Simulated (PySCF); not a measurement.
# From one method to the next for FTa2⁺, part 2 of 2

PySCF 2.14.0; each run moves one setting of the base script, with the edits that it forces. Earlier steps stand in the parts before.

**5. NEVPT2**

Variant 3 changes step after the SCF: mp2 → nevpt2; active space: none → 2 electrons in 2 orbitals.

File input.py:

```python
from pyscf import gto, scf, mcscf, mrpt

mol = gto.M(
    atom='F 0 0 -1.6352; Ta 1.0901 0 0.0856; Ta -1.0901 0 0.0856',
    basis='lanl2dz',
    ecp={'Ta': 'lanl2dz'},
    charge=1,
    spin=0,
    verbose=4,
)
mf = scf.RHF(mol)
mf.kernel()
mc = mcscf.CASSCF(mf, 2, 2)
mc.kernel()
mc.analyze()
mrpt.NEVPT(mc).kernel()
mf.dip_moment()
print('orbital energies (hartree):', mf.mo_energy[..., max(0, mol.nelec[1]-3):mol.nelec[0]+3].round(4))
```

Run with:

```
$ OMP_NUM_THREADS=1 python input.py
```

Standard output:

```text
PySCF version 2.14.0

[INPUT] verbose = 4
[INPUT] num. atoms = 3
[INPUT] num. electrons = 34
[INPUT] charge = 1
[INPUT] spin (= nelec alpha-beta = 2S) = 0
[INPUT] symmetry False subgroup None
[INPUT] Mole.unit = angstrom
[INPUT] Symbol           X                Y                Z      unit          X                Y                Z       unit  Magmom
[INPUT]  1 F      0.000000000000   0.000000000000  -1.635200000000 AA    0.000000000000   0.000000000000  -3.090080158889 Bohr   0.0
[INPUT]  2 Ta     1.090100000000   0.000000000000   0.085600000000 AA    2.059990448388   0.000000000000   0.161760556263 Bohr   0.0
[INPUT]  3 Ta    -1.090100000000   0.000000000000   0.085600000000 AA   -2.059990448388   0.000000000000   0.161760556263 Bohr   0.0

nuclear repulsion = 101.80799777415
number of shells = 19
number of NR pGTOs = 101
number of NR cGTOs = 53
basis = lanl2dz
ecp = {'Ta': 'lanl2dz'}

******** <class 'pyscf.scf.hf.RHF'> ********
method = RHF
initial guess = minao
damping factor = 0
level_shift factor = 0
DIIS = <class 'pyscf.scf.diis.CDIIS'>
diis_start_cycle = 1
diis_space = 8
diis_damp = 0
SCF conv_tol = 1e-09
SCF conv_tol_grad = None
SCF max_cycles = 50
direct_scf = True
direct_scf_tol = 1e-13
Set gradient conv threshold to 3.16228e-05
Initial guess from minao.
init E= -217.507605958487
  HOMO = 0.0670500138058492  LUMO = 0.0867557743561976  gap/eV = 0.53622
cycle= 1 E= -208.348541746173  delta_E= 9.16  |g|= 2.14  |ddm|= 18.9
  HOMO = -1.39160856672488  LUMO = -1.32687334379525  gap/eV = 1.76154
cycle= 2 E= -209.127728736651  delta_E= -0.779  |g|= 4.22  |ddm|=   19
  HOMO = -0.989746995331931  LUMO = -0.902850404576565  gap/eV = 2.36458
cycle= 3 E= -213.020421034421  delta_E= -3.89  |g|= 1.04  |ddm|= 2.75
  HOMO = -0.565517573480792  LUMO = -0.336048875944588  gap/eV = 6.24416
cycle= 4 E= -213.347425098697  delta_E= -0.327  |g|= 0.406  |ddm|= 1.09
  HOMO = -0.448410813731178  LUMO = -0.205378876923755  gap/eV = 6.61324
cycle= 5 E= -213.422992896645  delta_E= -0.0756  |g|= 0.0981  |ddm|= 0.588
  HOMO = -0.424580731640331  LUMO = -0.176278910539473  gap/eV = 6.75664
cycle= 6 E= -213.429514506209  delta_E= -0.00652  |g|= 0.0192  |ddm|= 0.222
  HOMO = -0.429290074337716  LUMO = -0.179906562062969  gap/eV = 6.78607
cycle= 7 E= -213.429871258275  delta_E= -0.000357  |g|= 0.0096  |ddm|= 0.0387
  HOMO = -0.432462821934246  LUMO = -0.182045258396126  gap/eV = 6.81421
cycle= 8 E= -213.430062041365  delta_E= -0.000191  |g|= 0.00427  |ddm|= 0.0368
  HOMO = -0.433025567938468  LUMO = -0.182224532114205  gap/eV = 6.82464
cycle= 9 E= -213.430126924632  delta_E= -6.49e-05  |g|= 0.00181  |ddm|= 0.0267
  HOMO = -0.432868884050279  LUMO = -0.182101004869264  gap/eV = 6.82374
cycle= 10 E= -213.430138892844  delta_E= -1.2e-05  |g|= 0.000815  |ddm|= 0.0117
  HOMO = -0.432862160775736  LUMO = -0.182075567378316  gap/eV = 6.82425
cycle= 11 E= -213.430141741405  delta_E= -2.85e-06  |g|= 0.000324  |ddm|= 0.00644
  HOMO = -0.432844148467778  LUMO = -0.182057715789732  gap/eV = 6.82425
cycle= 12 E= -213.430142142752  delta_E= -4.01e-07  |g|= 0.000125  |ddm|= 0.00247
  HOMO = -0.432830748992169  LUMO = -0.18204823585183  gap/eV = 6.82414
cycle= 13 E= -213.430142192326  delta_E= -4.96e-08  |g|= 3.09e-05  |ddm|= 0.000958
  HOMO = -0.432829004269284  LUMO = -0.182046605811877  gap/eV = 6.82414
cycle= 14 E= -213.430142194574  delta_E= -2.25e-09  |g|= 1.27e-05  |ddm|= 0.000171
  HOMO = -0.432830436408224  LUMO = -0.182047418447812  gap/eV = 6.82415
cycle= 15 E= -213.430142194801  delta_E= -2.27e-10  |g|= 1.54e-05  |ddm|= 4.89e-05
  HOMO = -0.432830794180196  LUMO = -0.182047670360152  gap/eV = 6.82416
Extra cycle  E= -213.43014219457  delta_E= 2.31e-10  |g|= 3.5e-05  |ddm|= 5.12e-05
converged SCF energy = -213.43014219457

******** <class 'pyscf.mcscf.mc1step.CASSCF'> ********
CAS (1e+1e, 2o), ncore = 16, nvir = 35
max_cycle_macro = 50
max_cycle_micro = 4
conv_tol = 1e-07
conv_tol_grad = None
orbital rotation max_stepsize = 0.02
orbital rotation threshold for CI restart = 0.01
augmented hessian ah_max_cycle = 30
augmented hessian ah_conv_tol = 1e-12
augmented hessian ah_linear dependence = 1e-14
augmented hessian ah_level shift = 1e-08
augmented hessian ah_start_tol = 2.5
augmented hessian ah_start_cycle = 3
augmented hessian ah_grad_trust_region = 3
kf_trust_region = 3
kf_interval = 4
ci_response_space = 4
ci_grad_trust_region = 3
with_dep4 0
natorb = False
canonicalization = True
sorting_mo_energy = False
ao2mo_level = 2
internal_rotation = False
******** <class 'pyscf.fci.direct_spin1.FCISolver'> ********
max. cycles = 50
conv_tol = 1e-08
davidson only = False
linear dependence = 1e-12
level shift = 0.001
max iter space = 12
nroots = 1
pspace_size = 400
spin = None
CASCI E = -213.435545885138  S^2 = 0.0000000
Set conv_tol_grad to 0.000316228
macro iter   1 ( 21 JK    4 micro), CASSCF E = -213.453854345720  dE = -1.83084606e-02  S^2 = 0.0000000
               |grad[o]|=0.0207  |grad[c]|=0.0163  |ddm|=0.174  |maxRot[o]|=0.314
macro iter   2 ( 21 JK    4 micro), CASSCF E = -213.471485302397  dE = -1.76309567e-02  S^2 = 0.0000000
               |grad[o]|=0.0399  |grad[c]|=0.0162  |ddm|= 0.11  |maxRot[o]|=0.314
macro iter   3 ( 19 JK    4 micro), CASSCF E = -213.477540346911  dE = -6.05504451e-03  S^2 = 0.0000000
               |grad[o]|=0.0271  |grad[c]|=0.00921  |ddm|=0.00574  |maxRot[o]|=0.276
macro iter   4 ( 10 JK    3 micro), CASSCF E = -213.477584980110  dE = -4.46331987e-05  S^2 = 0.0000000
               |grad[o]|=0.00339  |grad[c]|=5.81e-05  |ddm|=0.00167  |maxRot[o]|=0.0203
macro iter   5 (  1 JK    1 micro), CASSCF E = -213.477584980110  dE =  0.00000000e+00  S^2 = 0.0000000
               |grad[o]|=2.35e-05  |grad[c]|=8.38e-08  |ddm|=    0  |maxRot[o]|=    0
1-step CASSCF converged in   5 macro ( 72 JK  16 micro) steps
CASSCF canonicalization
Density matrix diagonal elements [1.67305366 0.32694634]
CASSCF energy = -213.477584980110
CASCI E = -213.477584980110  E(CI) = -1.23563567395811  S^2 = 0.0000000
Natural occ [1.67305367 0.32694633]
Natural orbital (expansion on meta-Lowdin AOs) in CAS space
               #1        #2
0 F 1s          -0.00009   0.00000
0 F 2s           0.01433  -0.00000
0 F 3s          -0.00205  -0.00000
0 F 2px         -0.00000  -0.03307
0 F 2py          0.00000  -0.00000
0 F 2pz          0.03344  -0.00001
0 F 3px          0.00000  -0.00065
0 F 3py          0.00000  -0.00000
0 F 3pz          0.00250  -0.00000
1 Ta 5s         -0.00543  -0.00199
1 Ta 6s         -0.22635  -0.24894
1 Ta 7s         -0.10751  -0.03306
1 Ta 5px         0.00612  -0.00126
1 Ta 5py         0.00000   0.00000
1 Ta 5pz        -0.00210   0.00195
1 Ta 6px         0.02618  -0.04087
1 Ta 6py         0.00000   0.00000
1 Ta 6pz         0.01515  -0.00480
1 Ta 7px         0.03386  -0.03541
1 Ta 7py        -0.00000   0.00000
1 Ta 7pz         0.00351  -0.00413
1 Ta 5dxy        0.00000   0.00000
1 Ta 5dyz       -0.00000  -0.00000
1 Ta 5dz^2       0.29146   0.34356
1 Ta 5dxz       -0.22324  -0.15110
1 Ta 5dx2-y2     0.52589   0.53019
1 Ta 6dxy        0.00000  -0.00000
1 Ta 6dyz       -0.00000  -0.00000
1 Ta 6dz^2       0.08859   0.03804
1 Ta 6dxz       -0.04398  -0.02213
1 Ta 6dx2-y2     0.11527   0.09751
2 Ta 5s         -0.00543   0.00199
2 Ta 6s         -0.22633   0.24894
2 Ta 7s         -0.10751   0.03308
2 Ta 5px        -0.00612  -0.00126
2 Ta 5py         0.00000  -0.00000
2 Ta 5pz        -0.00210  -0.00195
2 Ta 6px        -0.02619  -0.04087
2 Ta 6py        -0.00000   0.00000
2 Ta 6pz         0.01515   0.00480
2 Ta 7px        -0.03386  -0.03541
2 Ta 7py         0.00000   0.00000
2 Ta 7pz         0.00351   0.00413
2 Ta 5dxy       -0.00000   0.00000
2 Ta 5dyz        0.00000  -0.00000
2 Ta 5dz^2       0.29144  -0.34355
2 Ta 5dxz        0.22324  -0.15113
2 Ta 5dx2-y2     0.52588  -0.53019
2 Ta 6dxy        0.00000   0.00000
2 Ta 6dyz        0.00000  -0.00000
2 Ta 6dz^2       0.08859  -0.03805
2 Ta 6dxz        0.04398  -0.02214
2 Ta 6dx2-y2     0.11527  -0.09754
<mo_coeff-mcscf|mo_coeff-hf>  1      1        1.00000000
<mo_coeff-mcscf|mo_coeff-hf>  2      2        0.99998317
<mo_coeff-mcscf|mo_coeff-hf>  3      3        0.99999795
<mo_coeff-mcscf|mo_coeff-hf>  4      4        0.99997215
<mo_coeff-mcscf|mo_coeff-hf>  5      5        0.99995220
<mo_coeff-mcscf|mo_coeff-hf>  6      6        0.99999942
<mo_coeff-mcscf|mo_coeff-hf>  7      7        0.99999166
<mo_coeff-mcscf|mo_coeff-hf>  8      8        0.99999827
<mo_coeff-mcscf|mo_coeff-hf>  9      9        0.99998928
<mo_coeff-mcscf|mo_coeff-hf>  10     10       0.99995121
<mo_coeff-mcscf|mo_coeff-hf>  11     11       0.99998494
<mo_coeff-mcscf|mo_coeff-hf>  12     12       0.99999421
<mo_coeff-mcscf|mo_coeff-hf>  13     13       0.99998323
<mo_coeff-mcscf|mo_coeff-hf>  14     14       0.98459498
<mo_coeff-mcscf|mo_coeff-hf>  15     15       0.99994934
<mo_coeff-mcscf|mo_coeff-hf>  16     16       0.99591089
<mo_coeff-mcscf|mo_coeff-hf>  17     17       0.97813730
<mo_coeff-mcscf|mo_coeff-hf>  18     18       0.55544600
<mo_coeff-mcscf|mo_coeff-hf>  18     22      -0.79674806
<mo_coeff-mcscf|mo_coeff-hf>  19     18       0.82651736
<mo_coeff-mcscf|mo_coeff-hf>  19     22       0.55582143
<mo_coeff-mcscf|mo_coeff-hf>  20     19       0.99753712
<mo_coeff-mcscf|mo_coeff-hf>  21     20       0.99701858
<mo_coeff-mcscf|mo_coeff-hf>  22     21       0.99801249
<mo_coeff-mcscf|mo_coeff-hf>  23     23       0.99739892
<mo_coeff-mcscf|mo_coeff-hf>  24     24       0.98288682
<mo_coeff-mcscf|mo_coeff-hf>  25     25       0.99954370
<mo_coeff-mcscf|mo_coeff-hf>  26     26       0.99927149
<mo_coeff-mcscf|mo_coeff-hf>  27     27       0.99867661
<mo_coeff-mcscf|mo_coeff-hf>  28     28       0.99858974
<mo_coeff-mcscf|mo_coeff-hf>  29     29       0.99735254
<mo_coeff-mcscf|mo_coeff-hf>  30     30       0.99903135
<mo_coeff-mcscf|mo_coeff-hf>  31     31       0.99818884
<mo_coeff-mcscf|mo_coeff-hf>  32     32       0.99965881
<mo_coeff-mcscf|mo_coeff-hf>  33     33       0.99990150
<mo_coeff-mcscf|mo_coeff-hf>  34     34       0.99895435
<mo_coeff-mcscf|mo_coeff-hf>  35     35       0.99968549
<mo_coeff-mcscf|mo_coeff-hf>  36     36       0.99602998
<mo_coeff-mcscf|mo_coeff-hf>  37     37       0.99795886
<mo_coeff-mcscf|mo_coeff-hf>  38     38       0.99982582
<mo_coeff-mcscf|mo_coeff-hf>  39     39       0.99729052
<mo_coeff-mcscf|mo_coeff-hf>  40     40       0.92737101
<mo_coeff-mcscf|mo_coeff-hf>  41     41       0.99991128
<mo_coeff-mcscf|mo_coeff-hf>  42     42       0.92515277
<mo_coeff-mcscf|mo_coeff-hf>  43     43       0.99947000
<mo_coeff-mcscf|mo_coeff-hf>  44     44       0.99983244
<mo_coeff-mcscf|mo_coeff-hf>  45     45       0.99855513
<mo_coeff-mcscf|mo_coeff-hf>  46     46       0.99984041
<mo_coeff-mcscf|mo_coeff-hf>  47     47       0.99792064
<mo_coeff-mcscf|mo_coeff-hf>  48     48       0.99999967
<mo_coeff-mcscf|mo_coeff-hf>  49     49       0.99999826
<mo_coeff-mcscf|mo_coeff-hf>  50     50       0.99999901
<mo_coeff-mcscf|mo_coeff-hf>  51     51       0.99999910
<mo_coeff-mcscf|mo_coeff-hf>  52     52       0.99999945
<mo_coeff-mcscf|mo_coeff-hf>  53     53       0.99999810
** Largest CI components **
  [alpha occ-orbitals] [beta occ-orbitals]            CI coefficient
  [0]                  [0]                             0.914618406676
  [1]                  [1]                            -0.404318149470
 ** Mulliken pop on meta-lowdin orthogonal AOs  **
 ** Mulliken pop  **
pop of  0 F 1s            2.00000
pop of  0 F 2s            1.94450
pop of  0 F 3s            0.00145
pop of  0 F 2px           1.86874
pop of  0 F 2py           1.94714
pop of  0 F 2pz           1.81909
pop of  0 F 3px           0.00238
pop of  0 F 3py           0.00196
pop of  0 F 3pz           0.00314
pop of  1 Ta 5s           1.99985
pop of  1 Ta 6s           0.74554
pop of  1 Ta 7s           0.08344
pop of  1 Ta 5px          1.99838
pop of  1 Ta 5py          1.99947
pop of  1 Ta 5pz          1.99975
pop of  1 Ta 6px          0.01206
pop of  1 Ta 6py          0.02549
pop of  1 Ta 6pz          0.02725
pop of  1 Ta 7px          0.00661
pop of  1 Ta 7py          0.00292
pop of  1 Ta 7pz          0.00731
pop of  1 Ta 5dxy         0.92969
pop of  1 Ta 5dyz         0.02703
pop of  1 Ta 5dz^2        0.71980
pop of  1 Ta 5dxz         0.56063
pop of  1 Ta 5dx2-y2      0.93672
pop of  1 Ta 6dxy         0.03824
pop of  1 Ta 6dyz         0.00258
pop of  1 Ta 6dz^2        0.02703
pop of  1 Ta 6dxz         0.02645
pop of  1 Ta 6dx2-y2      0.02952
pop of  2 Ta 5s           1.99985
pop of  2 Ta 6s           0.74555
pop of  2 Ta 7s           0.08344
pop of  2 Ta 5px          1.99838
pop of  2 Ta 5py          1.99947
pop of  2 Ta 5pz          1.99975
pop of  2 Ta 6px          0.01206
pop of  2 Ta 6py          0.02549
pop of  2 Ta 6pz          0.02725
pop of  2 Ta 7px          0.00661
pop of  2 Ta 7py          0.00292
pop of  2 Ta 7pz          0.00731
pop of  2 Ta 5dxy         0.92974
pop of  2 Ta 5dyz         0.02703
pop of  2 Ta 5dz^2        0.71980
pop of  2 Ta 5dxz         0.56064
pop of  2 Ta 5dx2-y2      0.93671
pop of  2 Ta 6dxy         0.03824
pop of  2 Ta 6dyz         0.00258
pop of  2 Ta 6dz^2        0.02703
pop of  2 Ta 6dxz         0.02645
pop of  2 Ta 6dx2-y2      0.02952
 ** Mulliken atomic charges  **
charge of    0F =     -0.58840
charge of    1Ta =      0.79422
charge of    2Ta =      0.79418
Mulliken spin population analysis on meta-Lowdin AOs:
 ** Mulliken pop on meta-lowdin orthogonal AOs  **
 ** Mulliken pop  **
pop of  0 F 1s           -0.00000
pop of  0 F 2s           -0.00000
pop of  0 F 3s            0.00000
pop of  0 F 2px          -0.00000
pop of  0 F 2py          -0.00000
pop of  0 F 2pz           0.00000
pop of  0 F 3px           0.00000
pop of  0 F 3py          -0.00000
pop of  0 F 3pz          -0.00000
pop of  1 Ta 5s          -0.00000
pop of  1 Ta 6s          -0.00000
pop of  1 Ta 7s          -0.00000
pop of  1 Ta 5px         -0.00000
pop of  1 Ta 5py          0.00000
pop of  1 Ta 5pz         -0.00000
pop of  1 Ta 6px         -0.00000
pop of  1 Ta 6py         -0.00000
pop of  1 Ta 6pz          0.00000
pop of  1 Ta 7px          0.00000
pop of  1 Ta 7py          0.00000
pop of  1 Ta 7pz          0.00000
pop of  1 Ta 5dxy        -0.00000
pop of  1 Ta 5dyz        -0.00000
pop of  1 Ta 5dz^2       -0.00000
pop of  1 Ta 5dxz         0.00000
pop of  1 Ta 5dx2-y2     -0.00000
pop of  1 Ta 6dxy        -0.00000
pop of  1 Ta 6dyz         0.00000
pop of  1 Ta 6dz^2       -0.00000
pop of  1 Ta 6dxz        -0.00000
pop of  1 Ta 6dx2-y2     -0.00000
pop of  2 Ta 5s          -0.00000
pop of  2 Ta 6s           0.00000
pop of  2 Ta 7s           0.00000
pop of  2 Ta 5px         -0.00000
pop of  2 Ta 5py          0.00000
pop of  2 Ta 5pz          0.00000
pop of  2 Ta 6px         -0.00000
pop of  2 Ta 6py          0.00000
pop of  2 Ta 6pz          0.00000
pop of  2 Ta 7px         -0.00000
pop of  2 Ta 7py         -0.00000
pop of  2 Ta 7pz          0.00000
pop of  2 Ta 5dxy        -0.00000
pop of  2 Ta 5dyz        -0.00000
pop of  2 Ta 5dz^2        0.00000
pop of  2 Ta 5dxz         0.00000
pop of  2 Ta 5dx2-y2      0.00000
pop of  2 Ta 6dxy        -0.00000
pop of  2 Ta 6dyz         0.00000
pop of  2 Ta 6dz^2        0.00000
pop of  2 Ta 6dxz        -0.00000
pop of  2 Ta 6dx2-y2      0.00000
 ** Mulliken atomic charges  **
charge of    0F =      9.00000
charge of    1Ta =     13.00000
charge of    2Ta =     13.00000
spop of 0 F 1s         -0.00000
spop of 0 F 2s         -0.00000
spop of 0 F 3s          0.00000
spop of 0 F 2px        -0.00000
spop of 0 F 2py        -0.00000
spop of 0 F 2pz         0.00000
spop of 0 F 3px         0.00000
spop of 0 F 3py        -0.00000
spop of 0 F 3pz        -0.00000
spop of 1 Ta 5s        -0.00000
spop of 1 Ta 6s        -0.00000
spop of 1 Ta 7s        -0.00000
spop of 1 Ta 5px       -0.00000
spop of 1 Ta 5py        0.00000
spop of 1 Ta 5pz       -0.00000
spop of 1 Ta 6px       -0.00000
spop of 1 Ta 6py       -0.00000
spop of 1 Ta 6pz        0.00000
spop of 1 Ta 7px        0.00000
spop of 1 Ta 7py        0.00000
spop of 1 Ta 7pz        0.00000
spop of 1 Ta 5dxy      -0.00000
spop of 1 Ta 5dyz      -0.00000
spop of 1 Ta 5dz^2     -0.00000
spop of 1 Ta 5dxz       0.00000
spop of 1 Ta 5dx2-y2   -0.00000
spop of 1 Ta 6dxy      -0.00000
spop of 1 Ta 6dyz       0.00000
spop of 1 Ta 6dz^2     -0.00000
spop of 1 Ta 6dxz      -0.00000
spop of 1 Ta 6dx2-y2   -0.00000
spop of 2 Ta 5s        -0.00000
spop of 2 Ta 6s         0.00000
spop of 2 Ta 7s         0.00000
spop of 2 Ta 5px       -0.00000
spop of 2 Ta 5py        0.00000
spop of 2 Ta 5pz        0.00000
spop of 2 Ta 6px       -0.00000
spop of 2 Ta 6py        0.00000
spop of 2 Ta 6pz        0.00000
spop of 2 Ta 7px       -0.00000
spop of 2 Ta 7py       -0.00000
spop of 2 Ta 7pz        0.00000
spop of 2 Ta 5dxy      -0.00000
spop of 2 Ta 5dyz      -0.00000
spop of 2 Ta 5dz^2      0.00000
spop of 2 Ta 5dxz       0.00000
spop of 2 Ta 5dx2-y2    0.00000
spop of 2 Ta 6dxy      -0.00000
spop of 2 Ta 6dyz       0.00000
spop of 2 Ta 6dz^2      0.00000
spop of 2 Ta 6dxz      -0.00000
spop of 2 Ta 6dx2-y2    0.00000
Mulliken atomic spins:
spin of  0F =      0.00000
spin of  1Ta =      0.00000
spin of  2Ta =      0.00000

******** <class 'pyscf.mrpt.nevpt2.NEVPT'> ********
NEVPT2 (1e+1e, 2o), ncore = 16, nvir = 35
root = 0
Natural occ [1.67305367 0.32694633]
Natural orbital (expansion on meta-Lowdin AOs) in CAS space
               #1        #2
0 F 1s          -0.00009   0.00000
0 F 2s           0.01433  -0.00000
0 F 3s          -0.00205  -0.00000
0 F 2px         -0.00000  -0.03307
0 F 2py          0.00000  -0.00000
0 F 2pz          0.03344  -0.00001
0 F 3px          0.00000  -0.00065
0 F 3py          0.00000  -0.00000
0 F 3pz          0.00250  -0.00000
1 Ta 5s         -0.00543  -0.00199
1 Ta 6s         -0.22635  -0.24894
1 Ta 7s         -0.10751  -0.03306
1 Ta 5px         0.00612  -0.00126
1 Ta 5py         0.00000   0.00000
1 Ta 5pz        -0.00210   0.00195
1 Ta 6px         0.02618  -0.04087
1 Ta 6py         0.00000   0.00000
1 Ta 6pz         0.01515  -0.00480
1 Ta 7px         0.03386  -0.03541
1 Ta 7py        -0.00000   0.00000
1 Ta 7pz         0.00351  -0.00413
1 Ta 5dxy        0.00000   0.00000
1 Ta 5dyz       -0.00000  -0.00000
1 Ta 5dz^2       0.29146   0.34356
1 Ta 5dxz       -0.22324  -0.15110
1 Ta 5dx2-y2     0.52589   0.53019
1 Ta 6dxy        0.00000  -0.00000
1 Ta 6dyz       -0.00000  -0.00000
1 Ta 6dz^2       0.08859   0.03804
1 Ta 6dxz       -0.04398  -0.02213
1 Ta 6dx2-y2     0.11527   0.09751
2 Ta 5s         -0.00543   0.00199
2 Ta 6s         -0.22633   0.24894
2 Ta 7s         -0.10751   0.03308
2 Ta 5px        -0.00612  -0.00126
2 Ta 5py         0.00000  -0.00000
2 Ta 5pz        -0.00210  -0.00195
2 Ta 6px        -0.02619  -0.04087
2 Ta 6py        -0.00000   0.00000
2 Ta 6pz         0.01515   0.00480
2 Ta 7px        -0.03386  -0.03541
2 Ta 7py         0.00000   0.00000
2 Ta 7pz         0.00351   0.00413
2 Ta 5dxy       -0.00000   0.00000
2 Ta 5dyz        0.00000  -0.00000
2 Ta 5dz^2       0.29144  -0.34355
2 Ta 5dxz        0.22324  -0.15113
2 Ta 5dx2-y2     0.52588  -0.53019
2 Ta 6dxy        0.00000   0.00000
2 Ta 6dyz        0.00000  -0.00000
2 Ta 6dz^2       0.08859  -0.03805
2 Ta 6dxz        0.04398  -0.02214
2 Ta 6dx2-y2     0.11527  -0.09754
<CAS-nat-orb|mo-hf>  17     17       0.97813730
<CAS-nat-orb|mo-hf>  18     18       0.55544600
<CAS-nat-orb|mo-hf>  18     22      -0.79674806
Sr    (-1)',   E = -0.00000000040887
Si    (+1)',   E = -0.00000000006769
Sijrs (0)  ,   E = -0.38807475500380
Sijr  (+1) ,   E = -0.01626928355515
Srsi  (-1) ,   E = -0.02305145725325
Srs   (-2) ,   E = -0.00089526547681
Sij   (+2) ,   E = -0.00049157570405
Sir   (0)' ,   E = -0.03696788209356
Nevpt2 Energy = -0.465750219563185

WARN: System has nonzero charge 1; the dipole moment is origin-dependent.
Location of origin: [0. 0. 0.]

Dipole moment(X, Y, Z, Debye):  0.00049, -0.00000,  2.18805
orbital energies (hartree): [-0.4965 -0.4795 -0.4328 -0.182  -0.137  -0.1305]
```

Wall time 8.9 s (1 thread of Arm Neoverse N1, shared host).

This run: E(SCF) = -213.430142 Eh (no change), 15 cycles, E(CAS) − E(SCF) = -0.04744 Eh, NEVPT2 = -0.46575 Eh.

Natural occupations of the active orbitals: 1.67, 0.33. 2 lie more than 0.1 from a whole number, so several configurations matter.

**6. Comparison**

The summary covers parts 1 to 2.

| run | E(SCF) (hartree) | from base (eV) | cycles | gap (eV) | after the SCF |
| --- | --- | --- | --- | --- | --- |
| base | -213.430142 | 0 | 15 | 6.82 | MP2 correlation -15.301 eV, core frozen |
| UHF | -213.430142 | 0.0000 | 15 | 6.82 | MP2 correlation -15.301 eV, core frozen |
| MP2 | -213.430142 | 0.0000 | 15 | 6.82 | MP2 correlation -15.322 eV |
| NEVPT2 | -213.430142 | 0.0000 | 15 | 6.82 | NEVPT2 correlation -13.965 eV (from the SCF energy, the CASSCF gain included) |

Wall time on 1 thread of Arm Neoverse N1, shared host, start-up included: base 1.8 s; UHF 2 s; MP2 1.8 s; NEVPT2 8.9 s.

In words: No change of the SCF energy comes from UHF. The dearest run is “NEVPT2”, at 8.9 s against 1.8 s.
